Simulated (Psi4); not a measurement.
# Li2H2O2 ((LiOH)2 ring) at BLYP/aug-cc-pVDZ

Aim: the energy change on altering one bond length of Li2H2O2 ((LiOH)2 ring) at BLYP/aug-cc-pVDZ, from 2 runs. 

Program for the calculation: Psi4 1.11.

1 further run of the same task is left out (set aside as unsound or not needed).

## (1) The system as given

The species is Li2H2O2 (6 atoms), meant as a singlet with charge 0. Geometry: a GFN2-xTB relaxation, a rough one for these elements and not checked as a minimum.

Bond lengths: Li1–O2 1.747 Å, O2–Li3 1.747 Å, Li1–O4 1.748 Å, Li3–O4 1.748 Å, O2–H5 0.955 Å, O4–H6 0.955 Å. Angles: Li1–O2–Li3 79.6°, O2–Li1–O4 100.4°, O2–Li3–O4 100.4°, Li1–O4–Li3 79.6°, Li1–O2–H5 140.2°, Li3–O2–H5 140.2°, Li1–O4–H6 140.3°, Li3–O4–H6 140.2°.

## (2) Energy and gradient at BLYP/aug-cc-pVDZ

Input file input.in:

```
memory 1600 mb

molecule system {
  Li     0.807460    -0.194960     0.749300
  O     -0.356790     1.105830     0.672450
  Li    -0.805350     0.196950    -0.750290
  O      0.357390    -1.105580    -0.672660
  H     -0.608920     1.893940     1.149240
  H      0.606200    -1.896180    -1.148040
  units angstrom
  symmetry c1
}

set globals {
  puream               true
  e_convergence        1e-09
  d_convergence        1e-08
  scf_type             pk
  dft_radial_points    99
  dft_spherical_points 590
}

E, wfn = gradient("blyp/aug-cc-pVDZ", return_wfn=True)
```

Started as:

```
$ psi4 input.in input.out -n 1
```

input.out:

```text
[...]
  Running in c1 symmetry.
[...]
  Nuclear repulsion =   57.604543519962611
[...]
  Multiplicity = 1
[...]
  Nalpha       = 12
  Nbeta        = 12
[...]
    Number of basis functions: 110
[...]
   @RKS iter   1:  -165.94370790119788   -1.33494e-01   1.35325e-02 ADIIS/DIIS
[...]
   @RKS iter  11:  -166.85249778242815   -3.15481e-12   2.94288e-09 DIIS
[...]
    Orbital Energies [Eh]
    ---------------------
    Doubly Occupied:
       1A    -18.714958     2A    -18.714951     3A     -1.802023
       4A     -1.799317     5A     -0.802575     6A     -0.799912
       7A     -0.370233     8A     -0.337580     9A     -0.218249
      10A     -0.209117    11A     -0.208979    12A     -0.187575
[...]
  @RKS Final Energy:  -166.85249778242815
   => Energetics <=
    Nuclear Repulsion Energy =             57.6045435199626112
    One-Electron Energy =                -344.8840514882258503
    Two-Electron Energy =                 142.2460613464386938
    DFT Exchange-Correlation Energy =     -21.8190511606035891
    Empirical Dispersion Energy =           0.0000000000000000
    VV10 Nonlocal Energy =                  0.0000000000000000
    Total Energy =                       -166.8524977824281450
[...]
 Multipole Moments:
 ------------------------------------------------------------------------------------
     Multipole            Electronic (a.u.)      Nuclear  (a.u.)        Total (a.u.)
 ------------------------------------------------------------------------------------
 L = 1.  Multiply by 2.5417464519 to convert [e a0] to [Debye]
 Dipole X            :          0.0044577           -0.0045566           -0.0000989
 Dipole Y            :          0.0051121           -0.0039975            0.0011146
 Dipole Z            :         -0.0019118            0.0020676            0.0001558
 Magnitude           :                                                    0.0011297
[...]
  -Total Gradient:
     Atom            X                  Y                   Z
    ------   -----------------  -----------------  -----------------
       1       -0.005365899668     0.001345609774    -0.004990314145
       2        0.000596057237    -0.001981961934    -0.001223544142
       3        0.005387856068    -0.001215433303     0.005060029222
       4       -0.000749606980     0.002269828637     0.001423901721
       5        0.002879414379    -0.008999255597    -0.005456539358
       6       -0.002749441351     0.008578979327     0.005187649928
[...]
```

Wall time 39 s (1 thread of Intel Xeon Platinum 8275CL at 3.00GHz (Skylake/Cascade Lake), shared host); peak memory 0.56 GiB.

## (3) The distorted shape

Input file job.dat:

```
memory 1600 mb

molecule {
  0 1
  Li     0.883101    -0.431398     0.606260
  O     -0.281149     0.869392     0.529410
  Li    -0.729709    -0.039488    -0.893330
  O      0.433031    -1.342018    -0.815700
  H     -0.608920     1.893940     1.149240
  H      0.681841    -2.132618    -1.291080
  symmetry c1
}

set reference rks
set puream true
set e_convergence 1e-09
set d_convergence 1e-08
set scf_type pk
set dft_radial_points 99
set dft_spherical_points 590

result, w = gradient("blyp/aug-cc-pVDZ", return_wfn=True)
```

Started as:

```
$ psi4 -i job.dat -o job.out -n 1
```

job.out:

```text
[...]
  Running in c1 symmetry.
[...]
  Nuclear repulsion =   56.374995552043856
[...]
  Multiplicity = 1
[...]
  Nalpha       = 12
  Nbeta        = 12
[...]
    Number of basis functions: 110
[...]
   @RKS iter   1:  -165.82656100622512   -9.49831e-02   1.37748e-02 DIIS/ADIIS
[...]
   @RKS iter  12:  -166.81276681931232   -2.35900e-12   9.46248e-10 DIIS
[...]
    Orbital Energies [Eh]
    ---------------------
    Doubly Occupied:
       1A    -18.734846     2A    -18.716474     3A     -1.805106
       4A     -1.802368     5A     -0.802754     6A     -0.757976
       7A     -0.362101     8A     -0.317320     9A     -0.217547
      10A     -0.207940    11A     -0.206324    12A     -0.185108
[...]
  @RKS Final Energy:  -166.81276681931232
   => Energetics <=
    Nuclear Repulsion Energy =             56.3749955520438562
    One-Electron Energy =                -342.5160423568796091
    Two-Electron Energy =                 141.0425487423856339
    DFT Exchange-Correlation Energy =     -21.7142687568621859
    Empirical Dispersion Energy =           0.0000000000000000
    VV10 Nonlocal Energy =                  0.0000000000000000
    Total Energy =                       -166.8127668193123156
[...]
 Multipole Moments:
 ------------------------------------------------------------------------------------
     Multipole            Electronic (a.u.)      Nuclear  (a.u.)        Total (a.u.)
 ------------------------------------------------------------------------------------
 L = 1.  Multiply by 2.5417464519 to convert [e a0] to [Debye]
 Dipole X            :          0.0750605           -0.0755240           -0.0004635
 Dipole Y            :         -0.2155395            0.2178316            0.0022920
 Dipole Z            :         -0.1354198            0.1362696            0.0008497
 Magnitude           :                                                    0.0024880
[...]
  -Total Gradient:
     Atom            X                  Y                   Z
    ------   -----------------  -----------------  -----------------
       1       -0.006953120785     0.001612055853    -0.006559594937
       2        0.032976663063    -0.103093387058    -0.062434095673
       3        0.007036572386    -0.001736816628     0.006498061492
       4       -0.000478983506     0.001405698847     0.000904727111
       5       -0.029870808257     0.093321398676     0.056467116555
       6       -0.002714320462     0.008495026441     0.005129104407
[...]
```

Run time: 42 s. Hardware: 1 thread of Intel Xeon Platinum 8275CL at 3.00GHz (Skylake/Cascade Lake), shared host; peak memory 0.56 GiB.

## (4) What came out

At BLYP/aug-cc-pVDZ:

```
                                                         quantity          value
                                        first shape: total energy  -166.85250 Eh
                                       first shape: dipole moment         0.00 D
                                         first shape: HOMO energy       -5.10 eV
                                         first shape: LUMO energy       -0.95 eV
                                       first shape: HOMO–LUMO gap        4.15 eV
                            first shape: largest force on an atom     0.561 eV/Å
                                    distorted shape: total energy  -166.81277 Eh
                                   distorted shape: dipole moment         0.01 D
                                     distorted shape: HOMO energy       -5.04 eV
                                     distorted shape: LUMO energy       -1.11 eV
                                   distorted shape: HOMO–LUMO gap        3.93 eV
                        distorted shape: largest force on an atom     6.425 eV/Å
energy change with the O2–H5 bond stretched from 0.955 to 1.241 Å       1.081 eV
```

**Reading.** With the O2–H5 bond stretched from 0.955 to 1.241 Å the energy rises by 1.08 eV (25 kcal/mol). The first shape isn't relaxed at this level, so the change isn't measured from a minimum. The largest force (first shape) is 0.56 eV/Å: the shape isn't a stationary point for this species at this level.
